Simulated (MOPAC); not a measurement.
# CH4MgOS (SMILES C[S][Mg][OH]): PM6-ORG, part 2 of 2

MOPAC 23.2.5. Earlier steps stand in the parts before.

### Step 3. The doublet cation: a structure relaxation at PM6-ORG

mol.mop

```
CYCLES=300 CHARGE=1 DOUBLET GNORM=0.05 DISP PM6-ORG AUX(PRECISION=6) THREADS=1


C      0.175994 1     1.709488 1    -0.391716 1
S      1.388327 1     0.600216 1     0.383394 1
Mg     0.219890 1    -1.502219 1     0.445300 1
O     -0.584109 1    -2.948992 1     0.488356 1
H      0.642768 1     2.698413 1    -0.445856 1
H     -0.064013 1     1.371206 1    -1.403627 1
H     -0.731249 1     1.774706 1     0.215473 1
H     -1.006197 1    -3.721009 1     0.513979 1
```

Run with:

```
mopac mol.mop
```

mol.out:

```text
MOPAC v23.2.5
PM6-ORG CALCULATION RESULTS

 *  PM6-ORG    - The PM6-ORG Hamiltonian to be used
 *  DOUBLET    - SPIN STATE DEFINED AS A DOUBLET
 *
 *
 *
 *                 CHARGE ON SYSTEM = +1
 *
 *
 *
 *  THREADS=1  - MULTI-THREADING NOT USED
 *  CYCLES=    - DO A MAXIMUM OF 300 STEPS
 *  GNORM      - EXIT WHEN GRADIENT NORM DROPS BELOW 0.050
 *  AUX        - OUTPUT AUXILIARY INFORMATION
 *  DISP       - PRINT DISPERSION AND HYDROGEN BOND ENERGIES
CYCLES=300 CHARGE=1 DOUBLET GNORM=0.05 DISP PM6-ORG AUX(PRECISION=6) THREADS=1

   ATOM   CHEMICAL          X               Y               Z
  NUMBER   SYMBOL      (ANGSTROMS)     (ANGSTROMS)     (ANGSTROMS)

     1       C          0.17599400  *   1.70948800  *  -0.39171600  *
     2       S          1.38832700  *   0.60021600  *   0.38339400  *
     3      Mg          0.21989000  *  -1.50221900  *   0.44530000  *
     4       O         -0.58410900  *  -2.94899200  *   0.48835600  *
     5       H          0.64276800  *   2.69841300  *  -0.44585600  *
     6       H         -0.06401300  *   1.37120600  *  -1.40362700  *
     7       H         -0.73124900  *   1.77470600  *   0.21547300  *
     8       H         -1.00619700  *  -3.72100900  *   0.51397900  *

          CARTESIAN COORDINATES

    NO.       ATOM           X           Y           Z

     1         C          0.1760      1.7095     -0.3917
     2         S          1.3883      0.6002      0.3834
     3        Mg          0.2199     -1.5022      0.4453
     4         O         -0.5841     -2.9490      0.4884
     5         H          0.6428      2.6984     -0.4459
     6         H         -0.0640      1.3712     -1.4036
     7         H         -0.7312      1.7747      0.2155
     8         H         -1.0062     -3.7210      0.5140

           Empirical Formula: C H4 O S Mg  =     8 atoms

      MOLECULAR POINT GROUP   :   Cs

 DOUBLET STATE CALCULATION

          UHF CALCULATION, NO. OF ALPHA ELECTRONS =   11
                           NO. OF BETA  ELECTRONS =   10

          Geometry optimization using EF

          DIAGONAL MATRIX USED AS START HESSIAN

 CYCLE:     1 TIME:   0.012 TIME LEFT:  2.00D  GRAD.:    51.749 HEAT:  103.0672
 CYCLE:     2 TIME:   0.004 TIME LEFT:  2.00D  GRAD.:    27.231 HEAT:  101.9469
 CYCLE:     3 TIME:   0.008 TIME LEFT:  2.00D  GRAD.:    16.067 HEAT:  101.7095
 CYCLE:     4 TIME:   0.004 TIME LEFT:  2.00D  GRAD.:    11.006 HEAT:  101.5452
 CYCLE:     5 TIME:   0.004 TIME LEFT:  2.00D  GRAD.:    12.480 HEAT:  101.4632
 CYCLE:     6 TIME:   0.004 TIME LEFT:  2.00D  GRAD.:     6.855 HEAT:  101.3584
 CYCLE:     7 TIME:   0.004 TIME LEFT:  2.00D  GRAD.:     4.094 HEAT:  101.3378
 CYCLE:     8 TIME:   0.004 TIME LEFT:  2.00D  GRAD.:     3.107 HEAT:  101.3267
 CYCLE:     9 TIME:   0.008 TIME LEFT:  2.00D  GRAD.:     2.667 HEAT:  101.3102
 CYCLE:    10 TIME:   0.004 TIME LEFT:  2.00D  GRAD.:     1.428 HEAT:  101.3025
 CYCLE:    11 TIME:   0.004 TIME LEFT:  2.00D  GRAD.:     0.981 HEAT:  101.3007
 CYCLE:    12 TIME:   0.000 TIME LEFT:  2.00D  GRAD.:     1.047 HEAT:  101.2993
 CYCLE:    13 TIME:   0.008 TIME LEFT:  2.00D  GRAD.:     1.103 HEAT:  101.2973
 CYCLE:    14 TIME:   0.000 TIME LEFT:  2.00D  GRAD.:     0.962 HEAT:  101.2954
 CYCLE:    15 TIME:   0.004 TIME LEFT:  2.00D  GRAD.:     0.853 HEAT:  101.2925
 CYCLE:    16 TIME:   0.004 TIME LEFT:  2.00D  GRAD.:     0.684 HEAT:  101.2912
 CYCLE:    17 TIME:   0.004 TIME LEFT:  2.00D  GRAD.:     0.491 HEAT:  101.2895
 CYCLE:    18 TIME:   0.004 TIME LEFT:  2.00D  GRAD.:     0.279 HEAT:  101.2893
 CYCLE:    19 TIME:   0.004 TIME LEFT:  2.00D  GRAD.:     0.211 HEAT:  101.2892
 CYCLE:    20 TIME:   0.004 TIME LEFT:  2.00D  GRAD.:     0.267 HEAT:  101.2889
 CYCLE:    21 TIME:   0.004 TIME LEFT:  2.00D  GRAD.:     0.347 HEAT:  101.2886
 CYCLE:    22 TIME:   0.004 TIME LEFT:  2.00D  GRAD.:     0.275 HEAT:  101.2885
 CYCLE:    23 TIME:   0.004 TIME LEFT:  2.00D  GRAD.:     0.225 HEAT:  101.2881
 CYCLE:    24 TIME:   0.004 TIME LEFT:  2.00D  GRAD.:     0.196 HEAT:  101.2879
 CYCLE:    25 TIME:   0.004 TIME LEFT:  2.00D  GRAD.:     0.270 HEAT:  101.2879
 CYCLE:    26 TIME:   0.004 TIME LEFT:  2.00D  GRAD.:     0.137 HEAT:  101.2877
 CYCLE:    27 TIME:   0.004 TIME LEFT:  2.00D  GRAD.:     0.101 HEAT:  101.2877
 CYCLE:    28 TIME:   0.004 TIME LEFT:  2.00D  GRAD.:     0.079 HEAT:  101.2876
 CYCLE:    29 TIME:   0.004 TIME LEFT:  2.00D  GRAD.:     0.078 HEAT:  101.2876
 CYCLE:    30 TIME:   0.004 TIME LEFT:  2.00D  GRAD.:     0.069 HEAT:  101.2876
 CYCLE:    31 TIME:   0.004 TIME LEFT:  2.00D  GRAD.:     0.082 HEAT:  101.2875
 CYCLE:    32 TIME:   0.000 TIME LEFT:  2.00D  GRAD.:     0.131 HEAT:  101.2876
 CYCLE:    33 TIME:   0.004 TIME LEFT:  2.00D  GRAD.:     0.105 HEAT:  101.2876
 CYCLE:    34 TIME:   0.004 TIME LEFT:  2.00D  GRAD.:     0.077 HEAT:  101.2875
 CYCLE:    35 TIME:   0.004 TIME LEFT:  2.00D  GRAD.:     0.059 HEAT:  101.2876
 CYCLE:    36 TIME:   0.004 TIME LEFT:  2.00D  GRAD.:     0.088 HEAT:  101.2876
 CYCLE:    37 TIME:   0.004 TIME LEFT:  2.00D  GRAD.:     0.099 HEAT:  101.2876
 CYCLE:    38 TIME:   0.004 TIME LEFT:  2.00D  GRAD.:     0.150 HEAT:  101.2875
 CYCLE:    39 TIME:   0.004 TIME LEFT:  2.00D  GRAD.:     0.118 HEAT:  101.2874
 CYCLE:    40 TIME:   0.004 TIME LEFT:  2.00D  GRAD.:     0.069 HEAT:  101.2874
 CYCLE:    41 TIME:   0.004 TIME LEFT:  2.00D  GRAD.:     0.085 HEAT:  101.2873
 CYCLE:    42 TIME:   0.004 TIME LEFT:  2.00D  GRAD.:     0.316 HEAT:  101.2873
 CYCLE:    43 TIME:   0.008 TIME LEFT:  2.00D  GRAD.:     0.439 HEAT:  101.2893
 CYCLE:    44 TIME:   0.004 TIME LEFT:  2.00D  GRAD.:     0.179 HEAT:  101.2873
 CYCLE:    45 TIME:   0.004 TIME LEFT:  2.00D  GRAD.:     0.212 HEAT:  101.2872
 CYCLE:    46 TIME:   0.004 TIME LEFT:  2.00D  GRAD.:     0.089 HEAT:  101.2872
 CYCLE:    47 TIME:   0.004 TIME LEFT:  2.00D  GRAD.:     0.061 HEAT:  101.2872
 CYCLE:    48 TIME:   0.004 TIME LEFT:  2.00D  GRAD.:     0.051 HEAT:  101.2872
 CYCLE:    49 TIME:   0.004 TIME LEFT:  2.00D  GRAD.:     0.034 HEAT:  101.2872

     GRADIENT =  0.03412 IS LESS THAN CUTOFF =  0.05000

 -------------------------------------------------------------------------------
 CYCLES=300 CHARGE=1 DOUBLET GNORM=0.05 DISP PM6-ORG AUX(PRECISION=6) THREADS=1

     GEOMETRY OPTIMISED USING EIGENVECTOR FOLLOWING (EF).
     SCF FIELD WAS ACHIEVED

                              PM6-ORG CALCULATION

          FINAL HEAT OF FORMATION =        101.28716 KCAL/MOL =     423.78547 KJ/MOL

          TOTAL ENERGY            =     -15374.41640 KCAL/MOL = ELECTRONIC ENERGY + CORE-CORE REPULSION
          ENERGY OF ATOMS         =      15481.62697 KCAL/MOL
                              SUM =        107.21057 KCAL/MOL
          DISPERSION ENERGY       =        -11.44586 KCAL/MOL
          H - H CORRECTION ENERGY =          5.52245 KCAL/MOL
                              SUM =        101.28716 KCAL/MOL = FINAL HEAT OF FORMATION

          TOTAL ENERGY            =       -666.69780 EV
          ELECTRONIC ENERGY       =      -1614.37562 EV
          CORE-CORE REPULSION     =        947.67782 EV
          COSMO AREA              =        122.63 SQUARE ANGSTROMS
          COSMO VOLUME            =        104.86 CUBIC ANGSTROMS

          GRADIENT NORM           =          0.03412          =       0.01206 PER ATOM
          IONIZATION POTENTIAL    =         13.872785 EV
          ALPHA SOMO LUMO (EV)    =        -14.272 -5.029
          BETA  SOMO LUMO (EV)    =        -13.873 -7.217
          NO. OF ALPHA ELECTRONS  =         11
          NO. OF BETA  ELECTRONS  =         10
          MOLECULAR WEIGHT        =         88.4070         POINT GROUP:  Cs

          MOLECULAR DIMENSIONS (Angstroms)

            Atom       Atom       Distance
            H     8    H     5     6.79802
            S     2    H     7     2.32232
            H     6    S     2     1.64162

          SCF CALCULATIONS        =         54

          WALL-CLOCK TIME         =      0.211 SECONDS
          COMPUTATION TIME        =      0.160 SECONDS

   ATOM   CHEMICAL          X               Y               Z
  NUMBER   SYMBOL      (ANGSTROMS)     (ANGSTROMS)     (ANGSTROMS)

     1       C          0.21137482  *   1.73999169  *  -0.38495669  *
     2       S          1.38387025  *   0.64989931  *   0.36893552  *
     3      Mg          0.21442230  *  -1.56298656  *   0.45866751  *
     4       O         -0.59838787  *  -2.99065551  *   0.49318729  *
     5       H          0.63106389  *   2.75447195  *  -0.46477509  *
     6       H         -0.05468535  *   1.40635622  *  -1.39948648  *
     7       H         -0.71675526  *   1.80528648  *   0.20281862  *
     8       H         -1.03157586  *  -3.76390500  *   0.51473089  *

                             CARTESIAN COORDINATES

   1    C        0.211374824     1.739991695    -0.384956692
   2    S        1.383870247     0.649899312     0.368935518
   3   Mg        0.214422301    -1.562986556     0.458667508
   4    O       -0.598387874    -2.990655514     0.493187292
   5    H        0.631063885     2.754471949    -0.464775095
   6    H       -0.054685351     1.406356219    -1.399486482
   7    H       -0.716755261     1.805286476     0.202818621
   8    H       -1.031575858    -3.763904996     0.514730888

           Empirical Formula: C H4 O S Mg  =     8 atoms

      MOLECULAR POINT GROUP   :   Cs

          ALPHA EIGENVALUES
 -43.29806 -37.99975 -26.81750 -20.21805 -20.00107 -19.89043 -18.07130 -15.21393
 -15.13917 -14.27842 -14.27171  -5.02871  -4.46769  -4.38296  -4.14221  -3.35640
  -3.20889  -3.16021  -3.09689  -2.47409  -1.57306   1.12222   1.20246   1.50206
   3.73441

           BETA EIGENVALUES
 -43.18007 -34.44478 -25.98378 -20.19981 -19.84484 -19.71286 -17.76091 -15.10712
 -15.07899 -13.87278  -7.21716  -4.82140  -4.33838  -4.30519  -4.07349  -3.06315
  -3.02673  -2.90627  -2.86071  -2.46602  -1.40126   1.18766   1.28361   1.50138
   3.74341

              NET ATOMIC CHARGES AND DIPOLE CONTRIBUTIONS

  ATOM NO.   TYPE          CHARGE      No. of ELECS.   s-Pop       p-Pop       d-Pop
    1          C          -0.249044        4.2490     1.00667     3.24237
    2          S           0.333380        5.6666     1.91029     3.69324     0.06309
    3         Mg           0.943233        1.0568     0.25272     0.80404
    4          O          -0.743358        6.7434     1.73613     5.00722
    5          H           0.116667        0.8833     0.88333
    6          H           0.111315        0.8887     0.88868
    7          H           0.110977        0.8890     0.88902
    8          H           0.376830        0.6232     0.62317
 DIPOLE           X         Y         Z       TOTAL
 POINT-CHG.     0.899     1.277     0.036     1.562
 HYBRID        -0.823    -0.765    -0.139     1.132
 SUM            0.076     0.511    -0.102     0.527

          ATOMIC ORBITAL ELECTRON POPULATIONS

     Atom    s        px        py        pz      x^2-y^2     xz        z^2       yz        xy
    1  C   1.00667   1.06206   1.08910   1.09122
    2  S   1.91029   1.33359   1.32564   1.03400   0.01017   0.01255   0.00779   0.01041   0.02217
    3 Mg   0.25272   0.23662   0.37922   0.18821
    4  O   1.73613   1.71455   1.47138   1.82130
    5  H   0.88333
    6  H   0.88868
    7  H   0.88902
    8  H   0.62317

                    (SZ)    =    0.500000
                    (S**2)  =    0.754478

          ATOMIC ORBITAL SPIN POPULATIONS

    Atom   Total    s     px     py     pz   x^2-y^2  xz     z^2    yz     xy
         Atomic
    1  C -0.0202 -0.004 -0.010 -0.007  0.000
    2  S  0.9861  0.019  0.120  0.079  0.767 -0.000  0.001  0.001  0.001 -0.001
    3 Mg -0.0309 -0.011 -0.006 -0.014  0.000
    4  O  0.0154  0.001  0.003  0.002  0.010
    5  H  0.0008  0.001
    6  H  0.0249  0.025
    7  H  0.0244  0.024
    8  H -0.0006 -0.001

 *                    *
 * JOB ENDED NORMALLY *
 *                    *

 TOTAL JOB TIME:             0.21 SECONDS

 == MOPAC DONE ==
```

Run time: 0.24 s. Hardware: 1 thread of Intel Xeon Platinum 8259CL at 2.50GHz (Skylake/Cascade Lake), shared host.

The path in brief:

```csv
step,energy from the first frame kept (eV),largest force (eV/Å)
0,0.0000,1.3401
2,-0.0589,0.5336
4,-0.0696,0.3822
6,-0.0750,0.0841
8,-0.0762,0.0757
10,-0.0766,0.0195
12,-0.0768,0.0246
14,-0.0770,0.0204
16,-0.0771,0.0106
18,-0.0771,0.0056
20,-0.0771,0.0087
22,-0.0772,0.0051
24,-0.0772,0.0056
26,-0.0772,0.0027
28,-0.0772,0.0019
30,-0.0772,0.0022
32,-0.0772,0.0024
34,-0.0772,0.0014
36,-0.0772,0.0019
38,-0.0772,0.0035
40,-0.0772,0.0023
42,-0.0771,0.0118
44,-0.0772,0.0049
46,-0.0772,0.0018
48,-0.0772,0.0007
```

After the run. Bond lengths: C1–S2 1.770 Å, S2–Mg3 2.505 Å, Mg3–O4 1.643 Å, C1–H5 1.101 Å, C1–H6 1.101 Å, C1–H7 1.101 Å, O4–H8 0.887 Å. Angles: C1–S2–Mg3 104.5°, S2–Mg3–O4 178.0°, S2–C1–H5 110.2°, S2–C1–H6 111.5°, S2–C1–H7 111.6°, Mg3–O4–H8 179.6°, H5–C1–H6 107.7°, H5–C1–H7 107.8°, H6–C1–H7 107.8°.

### Step 4. Summary of results

What follows sums up all 2 parts.

At PM6-ORG:

| quantity | value |
| --- | --- |
| run 1, PM6-ORG: total energy at the end | -24.77853 Eh |
| run 1, PM6-ORG: dipole moment | 4.05 D |
| run 1, PM6-ORG: HOMO energy | -7.88 eV |
| run 1, PM6-ORG: LUMO energy | -0.36 eV |
| run 1, PM6-ORG: HOMO–LUMO gap | 7.52 eV |
| run 1, PM6-ORG: dispersion energy | -46.06 kJ/mol |
| run 1, PM6-ORG: heat of formation | -72.8 kcal/mol |
| doublet cation: total energy at the end | -24.50069 Eh |
| doublet cation: HOMO energy (over α and β) | -13.87 eV |
| doublet cation: LUMO energy (over α and β) | -7.22 eV |
| doublet cation: dispersion energy | -47.89 kJ/mol |
| doublet cation: heat of formation | 101.3 kcal/mol |
| doublet cation: ⟨S²⟩ | 0.754 |
| adiabatic ionisation energy (to the doublet cation, no zero-point term) | 7.550 eV |

The adiabatic ionisation energy (to the doublet cation, no zero-point term) is 7.55 eV (728 kJ/mol). The optimisation (run 1, PM6-ORG) took 53 steps and changed the energy by -0.244 eV. The optimisation (doublet cation) took 48 steps and changed the energy by -0.077 eV.
